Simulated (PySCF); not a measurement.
# C2H9BClP: NMR shifts at several levels of theory

Aim: compute the NMR shifts of C2H9BClP (`[PH3+][BH2-]CCCl`) at several levels, and see how far they spread and what each costs.

The runs use PySCF 2.14.0, with density-fitted response routines of our own; the level of theory stands in each step. All values are computed, except where a source is named. Atoms are numbered from 0 throughout.

## (1) The starting structure

14 atoms, charge 0, multiplicity 1; geometry from: GFN2-xTB. The atoms were then displaced at random by about 0.01 Å, so the start is not that level's minimum.

Bonds of the start (Å): P0–B1 1.97, B1–C2 1.64, C2–C3 1.49, C3–Cl4 1.76, P0–H5 1.40, P0–H6 1.39, P0–H7 1.35, B1–H8 1.18, B1–H9 1.20, C2–H10 1.10, C2–H11 1.06, C3–H12 1.13, C3–H13 1.11.

## (2) Optimising the geometry at PBE0-D3(BJ)/def2-SVP

The job: settings as JSON, then the geometry in Å.

```
{"job": {"xc": "PBE0", "basis": "def2-SVP", "d3": "d3bj", "grid": 1, "shake": 0.01, "kind": "geom"}, "charge": 0, "multiplicity": 1}
P      1.646710     0.358190     0.490790
B      0.385790     0.388470    -1.016130
C     -0.901770    -0.589630    -0.731010
C     -1.615590    -0.259390     0.540360
Cl    -0.572420    -0.461150     1.939190
H      1.564830     1.203380     1.597780
H      2.873890     0.847830     0.046150
H      2.125290    -0.758240     1.078200
H      1.077740     0.002750    -1.887140
H      0.101290     1.544390    -1.124010
H     -0.581420    -1.638330    -0.668230
H     -1.585400    -0.511190    -1.543050
H     -2.522900    -0.919510     0.706420
H     -2.003190     0.777340     0.562930
```

On the command line:

```
$ OMP_NUM_THREADS=1 python probes_run.py task.json out
```

The driver reads the jobs from task.json and runs them one after another.

The log of the run:

```text
step   0  E = -907.27129760  max force = 0.043319
step   1  E = -907.28460207  max force = 0.006046
step   2  E = -907.28500242  max force = 0.002023
step   3  E = -907.28508483  max force = 0.002485
step   4  E = -907.28520493  max force = 0.000577
step   5  E = -907.28522018  max force = 0.000274
step   6  E = -907.28523243  max force = 0.000359
optimisation converged
```

It took 41 s on 1 thread of Arm Neoverse V2, shared host; peak memory 0.5 GiB.

Along the way:

```tsv
step	energy from step 0 (eV)	largest force component (eV/Å)
0	0.0000	2.2276
1	-0.3620	0.3109
2	-0.3729	0.1040
3	-0.3752	0.1278
4	-0.3784	0.0297
5	-0.3789	0.0141
6	-0.3792	0.0185
```

Distances of close pairs at the start and the end, largest changes first:

```tsv
bond	before (Å)	after (Å)	change (Å)
P0–H7	1.349	1.416	+0.067
C3–Cl4	1.757	1.813	+0.057
B1–H8	1.177	1.226	+0.048
C2–H11	1.064	1.107	+0.042
C3–H12	1.134	1.099	-0.035
B1–H9	1.195	1.228	+0.032
B1–C2	1.642	1.615	-0.027
P0–H6	1.394	1.418	+0.023
```

The final coordinates are the input of the step that follows.

```tsv
at the end point	value
point group (found at 0.08 Å tolerance)	C1
rotational constants (GHz, main isotopes)	3.873, 2.060, 1.435
dipole moment (D)	2.00
```

## (3) Nuclear shieldings: PBE0/6-31G*

The job: settings as JSON, then the geometry in Å.

```
{"job": {"kind": "nmr", "xc": "PBE0", "basis": "6-31G*", "pop": true}, "charge": 0, "multiplicity": 1}
P      1.752183     0.424299     0.400826
B      0.370302     0.374307    -0.981478
C     -0.865501    -0.609944    -0.646679
C     -1.698980    -0.284881     0.569067
Cl    -0.752870    -0.491430     2.102322
H      1.583535     1.185740     1.579022
H      2.956074     0.989658    -0.089548
H      2.251324    -0.785576     0.942224
H      1.048994     0.011555    -1.935515
H      0.086776     1.565948    -1.065624
H     -0.555214    -1.668124    -0.598520
H     -1.545154    -0.543747    -1.517506
H     -2.571284    -0.942057     0.691115
H     -2.039769     0.759936     0.569094
```

Level: GIAO PBE0/6-31G* NMR shielding, non-relativistic, gas phase.

The log of the run:

```text
coarse grid: 12088 points
cycle   1  E = -907.5423922087  dE =  2.264e-01  |g| = 4.234e-01  |ddm| = 3.115e+00
cycle   2  E = -907.5360061455  dE =  6.386e-03  |g| = 4.578e-01  |ddm| = 1.227e+00
cycle   3  E = -907.6026591772  dE = -6.665e-02  |g| = 3.992e-02  |ddm| = 6.475e-01
cycle   4  E = -907.6030172791  dE = -3.581e-04  |g| = 1.698e-02  |ddm| = 6.747e-02
cycle   5  E = -907.6030960183  dE = -7.874e-05  |g| = 4.482e-03  |ddm| = 2.343e-02
cycle   6  E = -907.6031009572  dE = -4.939e-06  |g| = 1.157e-03  |ddm| = 5.008e-03
final grid: 105648 points
cycle   7  E = -907.5526786820  dE = -1.820e-05  |g| = 5.801e-03  |ddm| = 2.034e-02
cycle   8  E = -907.5526759336  dE =  2.748e-06  |g| = 6.713e-03  |ddm| = 1.416e-02
cycle   9  E = -907.5526888127  dE = -1.288e-05  |g| = 6.488e-04  |ddm| = 7.710e-03
cycle  10  E = -907.5526889360  dE = -1.233e-07  |g| = 1.097e-04  |ddm| = 1.008e-03
cycle  11  E = -907.5526889388  dE = -2.869e-09  |g| = 4.197e-05  |ddm| = 1.417e-04
cycle  12  E = -907.5526889393  dE = -4.256e-10  |g| = 1.026e-05  |ddm| = 4.362e-05
converged SCF energy = -907.5526889393

GIAO shielding tensors (ppm)
atom      isotropic    diamagn.    paramagn.     s11        s22        s33       span
  0 P      483.722     966.346    -482.624    442.683    470.874    537.609     94.926
  1 B      146.046     188.546     -42.500    135.723    141.771    160.645     24.922
  2 C      175.550     240.840     -65.290    161.903    173.457    191.291     29.388
  3 C      139.385     245.419    -106.034    101.236    145.383    171.536     70.300
  4 Cl     859.126    1146.979    -287.853    726.021    821.403   1029.955    303.933
  5 H       27.461      28.825      -1.364     22.370     27.131     32.883     10.513
  6 H       27.928      28.361      -0.432     23.709     24.707     35.368     11.659
  7 H       27.686      28.651      -0.965     23.309     26.251     33.500     10.191
  8 H       30.106      28.555       1.551     25.922     29.861     34.533      8.611
  9 H       30.089      28.776       1.313     26.318     29.538     34.412      8.094
 10 H       30.935      28.880       2.055     27.052     29.681     36.072      9.020
 11 H       30.748      28.253       2.495     25.510     28.941     37.795     12.285
 12 H       28.112      28.574      -0.462     21.404     27.968     34.962     13.558
 13 H       28.291      28.909      -0.618     23.308     27.491     34.075     10.767
```

Run time: 9 s. Hardware: 1 thread of Arm Neoverse V2, shared host; peak memory 0.57 GiB.

Shifts follow as δ = σ(reference) − σ, with reference shieldings (ppm) from runs at the same level and on the same kind of geometry: 1H TMS 31.96, 13C TMS 194.1, 31P H3PO4 376.2, 11B BF3·OEt2 112.3, 35Cl HCl 930. The references are single molecules in the gas phase, so shifts against H2O, NH3, PH3, H3PO4 or CFCl3 are not on the usual liquid scales and can be off by tens of ppm. Atoms listed in one row are averaged.

```tsv
atoms	environment	σ (ppm)	δ (ppm)
C3	sp3 CH2 bonded to Cl	139.4	54.8
C2	sp3 CH2 bonded to B	175.6	18.6
H5, H6, H7	hydrogen on a phosphorus bonded to B	27.69	4.27
H12, H13	hydrogen on an sp3 CH2 bonded to Cl	28.20	3.76
H8, H9	hydrogen on a boron bonded to C, P	30.10	1.87
H10, H11	hydrogen on an sp3 CH2 bonded to B	30.84	1.12
P0	phosphorus bonded to B, 3 H	483.7	-107.5
B1	boron bonded to C, P, 2 H	146.0	-33.8
Cl4	chlorine bonded to C	859	71
```

Charges from the same density, by scheme (e):

```tsv
atoms	Mulliken	IAO	Hirshfeld	ESP fit
P0	0.11	0.56	0.28	0.33
B1	-0.12	-0.43	-0.09	0.00
C2	-0.41	-0.36	-0.12	-0.03
C3	-0.42	-0.21	-0.01	-0.22
Cl4	-0.11	-0.16	-0.11	-0.20
```

Mayer bond orders: P0–B1 0.78, B1–C2 0.98, C2–C3 0.99, C3–Cl4 0.94.

## (4) Shielding tensors: PBE0/6-311+G(2d,p)

Same as in step 3 but for these lines:

```diff
@@ -1,2 +1,2 @@
-{"job": {"kind": "nmr", "xc": "PBE0", "basis": "6-31G*", "pop": true}, "charge": 0, "multiplicity": 1}
+{"job": {"kind": "nmr", "xc": "PBE0", "basis": "6-311+G(2d,p)", "pop": true}, "charge": 0, "multiplicity": 1}
 P      1.752183     0.424299     0.400826
```

With the program's defaults for keys left out, this is: GIAO PBE0/6-311+G(2d,p) NMR shielding, non-relativistic, gas phase.

The log of the run:

```text
coarse grid: 12088 points
cycle   1  E = -907.5876392500  dE =  1.846e-01  |g| = 4.532e-01  |ddm| = 2.890e+00
cycle   2  E = -907.5702413829  dE =  1.740e-02  |g| = 5.012e-01  |ddm| = 1.424e+00
cycle   3  E = -907.6467181890  dE = -7.648e-02  |g| = 5.513e-02  |ddm| = 7.706e-01
cycle   4  E = -907.6473087487  dE = -5.906e-04  |g| = 2.708e-02  |ddm| = 1.110e-01
cycle   5  E = -907.6474823116  dE = -1.736e-04  |g| = 6.037e-03  |ddm| = 4.171e-02
cycle   6  E = -907.6474900690  dE = -7.757e-06  |g| = 2.311e-03  |ddm| = 6.186e-03
final grid: 105648 points
cycle   7  E = -907.6530546841  dE = -4.504e-05  |g| = 5.962e-03  |ddm| = 5.002e-02
cycle   8  E = -907.6530526535  dE =  2.031e-06  |g| = 6.448e-03  |ddm| = 1.101e-02
cycle   9  E = -907.6530631891  dE = -1.054e-05  |g| = 7.037e-04  |ddm| = 6.792e-03
cycle  10  E = -907.6530633076  dE = -1.185e-07  |g| = 1.710e-04  |ddm| = 1.022e-03
cycle  11  E = -907.6530633139  dE = -6.281e-09  |g| = 6.627e-05  |ddm| = 3.248e-04
cycle  12  E = -907.6530633149  dE = -1.027e-09  |g| = 1.635e-05  |ddm| = 6.515e-05
cycle  13  E = -907.6530633150  dE = -6.776e-11  |g| = 2.668e-06  |ddm| = 2.412e-05
converged SCF energy = -907.6530633150

GIAO shielding tensors (ppm)
atom      isotropic    diamagn.    paramagn.     s11        s22        s33       span
  0 P      437.558     966.846    -529.288    390.130    420.756    501.788    111.658
  1 B      138.917     185.532     -46.615    128.144    133.709    154.898     26.754
  2 C      164.984     242.619     -77.635    150.128    163.504    181.319     31.190
  3 C      126.160     241.994    -115.834     85.109    132.354    161.017     75.908
  4 Cl     827.928    1146.563    -318.635    692.019    788.710   1003.055    311.036
  5 H       26.641      29.584      -2.943     21.815     26.284     31.825     10.009
  6 H       27.038      28.016      -0.978     22.665     23.934     34.514     11.850
  7 H       26.902      29.243      -2.341     22.664     25.634     32.409      9.746
  8 H       29.572      28.648       0.924     25.540     29.296     33.880      8.340
  9 H       29.688      28.258       1.430     26.197     29.027     33.842      7.645
 10 H       30.512      29.998       0.514     26.639     29.261     35.636      8.997
 11 H       30.207      28.794       1.414     25.145     28.306     37.171     12.027
 12 H       27.363      29.577      -2.214     20.709     27.389     33.990     13.281
 13 H       27.702      29.881      -2.179     22.760     26.966     33.381     10.621
```

Wall time 29 s (1 thread of Arm Neoverse V2, shared host); peak memory 0.95 GiB.

Key values: δ C3 60.3, C2 21.5, P0 -140.6, B1 -36.5, H5 4.65, H12 3.98 ppm (means over like atoms).

## (5) Shielding tensors: PBE0/def2-SVP

Same as in step 4 but for these lines:

```diff
@@ -1,2 +1,2 @@
-{"job": {"kind": "nmr", "xc": "PBE0", "basis": "6-311+G(2d,p)", "pop": true}, "charge": 0, "multiplicity": 1}
+{"job": {"kind": "nmr", "xc": "PBE0", "basis": "def2-SVP", "pop": true}, "charge": 0, "multiplicity": 1}
 P      1.752183     0.424299     0.400826
```

With the program's defaults for keys left out, this is: GIAO PBE0/def2-SVP NMR shielding, non-relativistic, gas phase.

The log of the run:

```text
coarse grid: 12088 points
cycle   1  E = -907.1191452043  dE =  1.805e-01  |g| = 4.044e-01  |ddm| = 3.425e+00
cycle   2  E = -907.1123470639  dE =  6.798e-03  |g| = 4.419e-01  |ddm| = 1.219e+00
cycle   3  E = -907.1742594242  dE = -6.191e-02  |g| = 4.022e-02  |ddm| = 6.213e-01
cycle   4  E = -907.1746169649  dE = -3.575e-04  |g| = 1.646e-02  |ddm| = 6.963e-02
cycle   5  E = -907.1746865381  dE = -6.957e-05  |g| = 4.284e-03  |ddm| = 2.316e-02
cycle   6  E = -907.1746911061  dE = -4.568e-06  |g| = 1.130e-03  |ddm| = 5.130e-03
final grid: 105648 points
cycle   7  E = -907.2732718326  dE = -2.338e-05  |g| = 5.238e-03  |ddm| = 3.014e-02
cycle   8  E = -907.2732694143  dE =  2.418e-06  |g| = 6.040e-03  |ddm| = 1.306e-02
cycle   9  E = -907.2732797864  dE = -1.037e-05  |g| = 6.506e-04  |ddm| = 7.180e-03
cycle  10  E = -907.2732799014  dE = -1.150e-07  |g| = 1.059e-04  |ddm| = 1.048e-03
cycle  11  E = -907.2732799040  dE = -2.575e-09  |g| = 4.624e-05  |ddm| = 1.621e-04
cycle  12  E = -907.2732799045  dE = -5.332e-10  |g| = 8.699e-06  |ddm| = 5.127e-05
converged SCF energy = -907.2732799045

GIAO shielding tensors (ppm)
atom      isotropic    diamagn.    paramagn.     s11        s22        s33       span
  0 P      522.670     964.921    -442.251    482.286    510.691    575.033     92.747
  1 B      145.293     189.548     -44.256    134.304    140.677    160.896     26.593
  2 C      175.864     240.031     -64.167    161.356    175.181    191.056     29.700
  3 C      137.506     244.053    -106.547     98.591    142.767    171.161     72.570
  4 Cl     881.705    1147.643    -265.938    757.532    846.196   1041.386    283.854
  5 H       26.906      29.522      -2.617     21.733     26.486     32.498     10.765
  6 H       27.349      28.173      -0.824     22.930     23.993     35.123     12.193
  7 H       27.232      29.306      -2.074     22.783     25.742     33.170     10.387
  8 H       29.655      29.272       0.383     25.399     29.273     34.294      8.895
  9 H       29.725      29.551       0.175     25.934     28.971     34.271      8.337
 10 H       30.541      29.503       1.038     26.439     29.147     36.039      9.600
 11 H       30.193      28.049       2.144     24.770     28.150     37.660     12.890
 12 H       27.633      27.949      -0.317     20.945     27.419     34.535     13.590
 13 H       27.830      29.510      -1.680     22.826     26.821     33.844     11.018
```

It took 13 s on 1 thread of Arm Neoverse V2, shared host; peak memory 0.66 GiB.

In short: δ C3 56.2, C2 17.9, P0 -136.8, B1 -34.6, H5 4.18, H12 3.61 ppm (means over like atoms).

## (6) NMR shieldings: PBE0/def2-TZVP

Same as in step 5 but for these lines:

```diff
@@ -1,2 +1,2 @@
-{"job": {"kind": "nmr", "xc": "PBE0", "basis": "def2-SVP", "pop": true}, "charge": 0, "multiplicity": 1}
+{"job": {"kind": "nmr", "xc": "PBE0", "basis": "def2-TZVP", "pop": true}, "charge": 0, "multiplicity": 1}
 P      1.752183     0.424299     0.400826
```

With the program's defaults for keys left out, this is: GIAO PBE0/def2-TZVP NMR shielding, non-relativistic, gas phase.

The log of the run:

```text
coarse grid: 12088 points
cycle   1  E = -907.6078845519  dE =  2.068e-01  |g| = 4.405e-01  |ddm| = 2.506e+00
cycle   2  E = -907.5904703388  dE =  1.741e-02  |g| = 5.024e-01  |ddm| = 1.027e+00
cycle   3  E = -907.6674960990  dE = -7.703e-02  |g| = 5.032e-02  |ddm| = 5.885e-01
cycle   4  E = -907.6679782368  dE = -4.821e-04  |g| = 2.683e-02  |ddm| = 6.475e-02
cycle   5  E = -907.6681421230  dE = -1.639e-04  |g| = 5.936e-03  |ddm| = 2.373e-02
cycle   6  E = -907.6681492672  dE = -7.144e-06  |g| = 2.481e-03  |ddm| = 5.524e-03
final grid: 105648 points
cycle   7  E = -907.6623598316  dE = -5.041e-05  |g| = 6.519e-03  |ddm| = 4.890e-02
cycle   8  E = -907.6623578626  dE =  1.969e-06  |g| = 6.710e-03  |ddm| = 1.091e-02
cycle   9  E = -907.6623689281  dE = -1.107e-05  |g| = 8.357e-04  |ddm| = 6.098e-03
cycle  10  E = -907.6623690936  dE = -1.655e-07  |g| = 1.724e-04  |ddm| = 8.233e-04
cycle  11  E = -907.6623691000  dE = -6.430e-09  |g| = 7.103e-05  |ddm| = 2.064e-04
cycle  12  E = -907.6623691012  dE = -1.190e-09  |g| = 1.802e-05  |ddm| = 5.459e-05
cycle  13  E = -907.6623691013  dE = -8.640e-11  |g| = 2.865e-06  |ddm| = 1.702e-05
converged SCF energy = -907.6623691013

GIAO shielding tensors (ppm)
atom      isotropic    diamagn.    paramagn.     s11        s22        s33       span
  0 P      420.645     965.947    -545.303    372.755    403.116    486.062    113.307
  1 B      139.658     189.180     -49.522    129.203    134.300    155.470     26.267
  2 C      165.281     242.693     -77.412    150.060    163.892    181.890     31.830
  3 C      126.240     238.358    -112.118     85.547    132.790    160.384     74.837
  4 Cl     816.239    1146.905    -330.666    673.913    774.283   1000.521    326.608
  5 H       26.568      28.979      -2.411     21.795     26.300     31.607      9.812
  6 H       27.001      28.140      -1.139     22.738     23.940     34.326     11.588
  7 H       26.844      28.862      -2.019     22.719     25.593     32.219      9.500
  8 H       29.565      29.199       0.365     25.587     29.268     33.839      8.251
  9 H       29.667      29.507       0.160     26.213     28.974     33.814      7.601
 10 H       30.501      30.215       0.287     26.584     29.291     35.629      9.045
 11 H       30.172      29.027       1.144     25.108     28.301     37.107     11.998
 12 H       27.396      27.449      -0.052     20.718     27.473     33.997     13.279
 13 H       27.722      28.456      -0.734     22.772     26.982     33.413     10.642
```

Wall time 30 s (1 thread of Arm Neoverse V2, shared host); peak memory 0.97 GiB.

In short: δ C3 60.4, C2 21.4, P0 -139.7, B1 -37.0, H5 4.68, H12 3.92 ppm (means over like atoms).

## (7) NMR shieldings: PBE0/cc-pVDZ

Same as in step 6 but for these lines:

```diff
@@ -1,2 +1,2 @@
-{"job": {"kind": "nmr", "xc": "PBE0", "basis": "def2-TZVP", "pop": true}, "charge": 0, "multiplicity": 1}
+{"job": {"kind": "nmr", "xc": "PBE0", "basis": "cc-pVDZ", "pop": true}, "charge": 0, "multiplicity": 1}
 P      1.752183     0.424299     0.400826
```

With the program's defaults for keys left out, this is: GIAO PBE0/cc-pVDZ NMR shielding, non-relativistic, gas phase.

The log of the run:

```text
coarse grid: 12088 points
cycle   1  E = -907.5301617060  dE =  2.577e-01  |g| = 4.091e-01  |ddm| = 6.266e+00
cycle   2  E = -907.5215949915  dE =  8.567e-03  |g| = 4.514e-01  |ddm| = 1.930e+00
cycle   3  E = -907.5866715363  dE = -6.508e-02  |g| = 4.094e-02  |ddm| = 9.451e-01
cycle   4  E = -907.5870517348  dE = -3.802e-04  |g| = 1.711e-02  |ddm| = 1.070e-01
cycle   5  E = -907.5871295181  dE = -7.778e-05  |g| = 4.693e-03  |ddm| = 3.864e-02
cycle   6  E = -907.5871350160  dE = -5.498e-06  |g| = 1.180e-03  |ddm| = 9.375e-03
final grid: 105648 points
cycle   7  E = -907.6066751291  dE = -1.872e-05  |g| = 5.735e-03  |ddm| = 5.199e-02
cycle   8  E = -907.6066713537  dE =  3.775e-06  |g| = 6.862e-03  |ddm| = 2.427e-02
cycle   9  E = -907.6066847412  dE = -1.339e-05  |g| = 6.821e-04  |ddm| = 1.297e-02
cycle  10  E = -907.6066848737  dE = -1.325e-07  |g| = 1.185e-04  |ddm| = 1.582e-03
cycle  11  E = -907.6066848771  dE = -3.435e-09  |g| = 4.286e-05  |ddm| = 2.759e-04
cycle  12  E = -907.6066848776  dE = -4.545e-10  |g| = 1.027e-05  |ddm| = 8.452e-05
converged SCF energy = -907.6066848776

GIAO shielding tensors (ppm)
atom      isotropic    diamagn.    paramagn.     s11        s22        s33       span
  0 P      517.821     967.033    -449.212    477.630    504.546    571.287     93.657
  1 B      145.779     192.841     -47.062    134.921    141.502    160.913     25.992
  2 C      175.550     239.433     -63.883    161.574    173.715    191.361     29.788
  3 C      137.656     244.061    -106.405     97.824    143.224    171.920     74.096
  4 Cl     864.624    1148.374    -283.749    738.001    831.239   1024.633    286.632
  5 H       26.800      29.024      -2.224     21.642     26.325     32.433     10.791
  6 H       27.251      27.896      -0.645     22.752     23.914     35.086     12.334
  7 H       27.088      28.808      -1.720     22.600     25.644     33.019     10.419
  8 H       29.506      29.495       0.011     25.367     29.188     33.964      8.597
  9 H       29.591      29.863      -0.271     25.936     28.882     33.956      8.019
 10 H       30.343      29.351       0.992     26.383     29.077     35.568      9.185
 11 H       30.026      27.818       2.208     24.897     28.083     37.097     12.201
 12 H       27.385      28.047      -0.662     20.750     27.235     34.172     13.422
 13 H       27.654      29.573      -1.919     22.752     26.743     33.467     10.715
```

Wall time 12 s (1 thread of Arm Neoverse V2, shared host); peak memory 0.71 GiB.

Key values: δ C3 59.1, C2 21.2, P0 -128.4, B1 -32.0, H5 4.24, H12 3.77 ppm (means over like atoms).

## (8) NMR shieldings: PBE0/cc-pVTZ

Same as in step 7 but for these lines:

```diff
@@ -1,2 +1,2 @@
-{"job": {"kind": "nmr", "xc": "PBE0", "basis": "cc-pVDZ", "pop": true}, "charge": 0, "multiplicity": 1}
+{"job": {"kind": "nmr", "xc": "PBE0", "basis": "cc-pVTZ", "pop": true}, "charge": 0, "multiplicity": 1}
 P      1.752183     0.424299     0.400826
```

Method: GIAO PBE0/cc-pVTZ NMR shielding, non-relativistic, gas phase.

The log of the run:

```text
coarse grid: 12088 points
cycle   1  E = -907.5991573071  dE =  2.135e-01  |g| = 4.363e-01  |ddm| = 6.772e+00
cycle   2  E = -907.5825481916  dE =  1.661e-02  |g| = 4.993e-01  |ddm| = 1.855e+00
cycle   3  E = -907.6590177805  dE = -7.647e-02  |g| = 4.845e-02  |ddm| = 9.865e-01
cycle   4  E = -907.6594707175  dE = -4.529e-04  |g| = 2.507e-02  |ddm| = 1.044e-01
cycle   5  E = -907.6596207638  dE = -1.500e-04  |g| = 6.021e-03  |ddm| = 4.175e-02
cycle   6  E = -907.6596288475  dE = -8.084e-06  |g| = 1.972e-03  |ddm| = 1.168e-02
final grid: 105648 points
cycle   7  E = -907.6707225498  dE = -6.483e-05  |g| = 6.219e-03  |ddm| = 1.057e-01
cycle   8  E = -907.6707202745  dE =  2.275e-06  |g| = 6.724e-03  |ddm| = 2.225e-02
cycle   9  E = -907.6707320366  dE = -1.176e-05  |g| = 8.161e-04  |ddm| = 1.198e-02
cycle  10  E = -907.6707322020  dE = -1.653e-07  |g| = 1.987e-04  |ddm| = 1.449e-03
cycle  11  E = -907.6707322108  dE = -8.871e-09  |g| = 7.691e-05  |ddm| = 3.887e-04
cycle  12  E = -907.6707322122  dE = -1.363e-09  |g| = 1.739e-05  |ddm| = 1.306e-04
cycle  13  E = -907.6707322123  dE = -8.049e-11  |g| = 2.686e-06  |ddm| = 3.097e-05
converged SCF energy = -907.6707322123

GIAO shielding tensors (ppm)
atom      isotropic    diamagn.    paramagn.     s11        s22        s33       span
  0 P      459.596     970.728    -511.132    415.441    445.177    518.170    102.729
  1 B      139.603     190.923     -51.320    128.776    134.793    155.241     26.465
  2 C      165.655     240.799     -75.144    150.888    164.248    181.829     30.941
  3 C      126.966     238.794    -111.828     86.168    133.293    161.438     75.269
  4 Cl     843.488    1147.059    -303.571    713.502    801.415   1015.547    302.044
  5 H       26.533      28.731      -2.198     21.619     26.228     31.752     10.134
  6 H       27.011      27.868      -0.857     22.615     23.859     34.560     11.946
  7 H       26.842      28.624      -1.783     22.604     25.551     32.370      9.766
  8 H       29.478      29.304       0.174     25.428     29.182     33.826      8.398
  9 H       29.583      29.416       0.167     26.065     28.884     33.799      7.733
 10 H       30.302      29.738       0.564     26.356     29.026     35.524      9.169
 11 H       29.979      28.965       1.015     24.866     28.032     37.041     12.175
 12 H       27.177      27.853      -0.676     20.461     27.190     33.880     13.419
 13 H       27.485      28.687      -1.202     22.523     26.702     33.231     10.708
```

Run time: 43 s. Hardware: 1 thread of Arm Neoverse V2, shared host; peak memory 1 GiB.

This run: δ C3 60.3, C2 21.6, P0 -139.8, B1 -36.8, H5 4.50, H12 3.96 ppm (means over like atoms).

(Part 1 of 2 ends here.)
